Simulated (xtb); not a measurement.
# BeN2H6Br2 (BeBr2(NH3)2): GFN-FF

Aim: the energy change on altering one bond length of BeN2H6Br2 (BeBr2(NH3)2) at GFN-FF, from 2 runs. 

Program for the calculation: xtb 6.7.1.

11 further runs of the same task are left out: 11 set aside as unsound or not needed.

## (1) The structure to begin with

BeN2H6Br2 has 11 atoms, charge 0, and is taken as a singlet. SMILES: `[NH3]->[Be](<-[NH3])([Br])[Br]`. Geometry: a GFN2-xTB relaxation, a rough one for these elements and not checked as a minimum.

Bond lengths: Be1–Br2 2.076 Å, Be1–Br3 2.076 Å, Be1–N4 1.921 Å, Be1–N8 1.924 Å, N4–H5 1.016 Å, N4–H6 1.017 Å, N4–H7 1.017 Å, N8–H9 1.016 Å, N8–H10 1.016 Å, N8–H11 1.017 Å. Some angles: Br2–Be1–Br3 137.3°, Br2–Be1–N4 103.6°, Br2–Be1–N8 103.5°, Br3–Be1–N4 103.6°, Br3–Be1–N8 103.6°, N4–Be1–N8 99.8°, Be1–N4–H5 114.5°, Be1–N4–H6 114.0°, Be1–N4–H7 106.6°, Be1–N8–H9 114.7°.

## (2) Energy and gradient at GFN-FF

mol.coord reads:

```
$coord
      1.365270433258      0.009637603236      0.938778144192  be
      0.465515133540      0.030934816660      4.757461107790  br
      4.615485984047     -0.000566917837     -1.258236345560  br
     -0.564631268777      2.775308478409     -0.405384048255  n
     -2.409835445907      2.790879821676      0.125175458495  h
     -0.479782565781      2.930738452160     -2.318202626123  h
      0.214502812406      4.383333129637      0.304680543073  h
     -0.560039234294     -2.782678410295     -0.370669779345  n
     -0.730605914303     -2.811402247389     -2.282959233899  h
     -2.311683070993     -2.945912952940      0.399922739755  h
      0.395822034064     -4.380271773315      0.109452937138  h
$end
```

Run with:

```
$ xtb --gff --grad -P 1 -- mol.coord > out.txt
```

Output:

```text
* xtb version 6.7.1
[...]
         ::                     SUMMARY                     ::
         :::::::::::::::::::::::::::::::::::::::::::::::::::::
         :: total energy              -1.219956722710 Eh    ::
         :: gradient norm              0.051778851784 Eh/a0 ::
         ::.................................................::
         :: bond energy               -1.170929236862 Eh    ::
         :: angle energy               0.001853681714 Eh    ::
         :: torsion energy             0.000000000000 Eh    ::
         :: repulsion energy           0.060381691174 Eh    ::
         :: electrostat energy        -0.104397387900 Eh    ::
         :: dispersion energy         -0.006237991168 Eh    ::
         :: HB energy                 -0.000000592722 Eh    ::
         :: XB energy                  0.000000000000 Eh    ::
         :: bonded atm energy         -0.000626886946 Eh    ::
         :: external energy            0.000000000000 Eh    ::
         :: add. restraining           0.000000000000 Eh    ::
         :: total charge              -0.000000000000 e     ::
[...]
molecular dipole:
                 x           y           z       tot (Debye)
 q only:       -0.674      -0.004      -0.463       2.078
           -------------------------------------------------
          | TOTAL ENERGY               -1.219956722710 Eh   |
          | GRADIENT NORM               0.051778851784 Eh/α |
           -------------------------------------------------
########################################################################
[WARNING] Runtime exception occurred
-1- gfnff_setup: Could not read topology file.
########################################################################
[...]
```

Standard error:

```text
normal termination of xtb
```

It took 0.031 s on 1 thread of AMD EPYC 9R14 (Zen 4), shared host.

## (3) The distorted shape, same level

struc.xyz reads:

```xyz
11
BeBr2H6N2
Be     0.709001    -0.019574     0.800433
Br     0.232871    -0.008304     2.821193
Br     2.428941    -0.024974    -0.362177
N     -0.312259     1.443956     0.089133
H     -1.288699     1.452196     0.369893
H     -0.253890     1.550880    -1.226740
H      0.100041     2.294886     0.464883
N     -0.309829    -1.497204     0.107503
H     -0.400089    -1.512404    -0.904437
H     -1.236759    -1.583584     0.515283
H      0.195991    -2.342614     0.361573
```

Run with:

```
$ xtb struc.xyz --grad --gff | tee run.log
```

Output:

```text
* xtb version 6.7.1
[...]
         ::                     SUMMARY                     ::
         :::::::::::::::::::::::::::::::::::::::::::::::::::::
         :: total energy              -1.175189792675 Eh    ::
         :: gradient norm              0.196779307580 Eh/a0 ::
         ::.................................................::
         :: bond energy               -1.117317667834 Eh    ::
         :: angle energy               0.001583805167 Eh    ::
         :: torsion energy             0.000000000000 Eh    ::
         :: repulsion energy           0.051731561793 Eh    ::
         :: electrostat energy        -0.104339913132 Eh    ::
         :: dispersion energy         -0.006260239949 Eh    ::
         :: HB energy                 -0.000000438979 Eh    ::
         :: XB energy                  0.000000000000 Eh    ::
         :: bonded atm energy         -0.000586899741 Eh    ::
         :: external energy            0.000000000000 Eh    ::
         :: add. restraining           0.000000000000 Eh    ::
         :: total charge               0.000000000000 e     ::
[...]
molecular dipole:
                 x           y           z       tot (Debye)
 q only:       -0.650      -0.044      -0.424       1.975
           -------------------------------------------------
          | TOTAL ENERGY               -1.175189792675 Eh   |
          | GRADIENT NORM               0.196779307580 Eh/α |
           -------------------------------------------------
########################################################################
[WARNING] Runtime exception occurred
-1- gfnff_setup: Could not read topology file.
########################################################################
[...]
```

Standard error:

```text
normal termination of xtb
```

It took 0.027 s on 1 thread of AMD EPYC 9R14 (Zen 4), shared host.

## (4) Results

At GFN-FF:

| quantity | value |
| --- | --- |
| first shape: steric energy (arbitrary zero) | -1.21996 Eh |
| first shape: dipole moment (from atomic charges) | 2.08 D |
| first shape: dispersion energy | -16.38 kJ/mol |
| first shape: largest force on an atom | 1.745 eV/Å |
| distorted shape: steric energy (arbitrary zero) | -1.17519 Eh |
| distorted shape: dipole moment (from atomic charges) | 1.98 D |
| distorted shape: dispersion energy | -16.44 kJ/mol |
| distorted shape: largest force on an atom | 7.173 eV/Å |
| energy change with the N4–H6 bond stretched from 1.017 to 1.321 Å | 1.218 eV |

With the N4–H6 bond stretched from 1.017 to 1.321 Å the energy rises by 1.22 eV (118 kJ/mol). The first shape isn't relaxed at this level, so the change isn't measured from a minimum. The largest force (first shape) is 1.75 eV/Å: the shape isn't a stationary point for this species at this level.
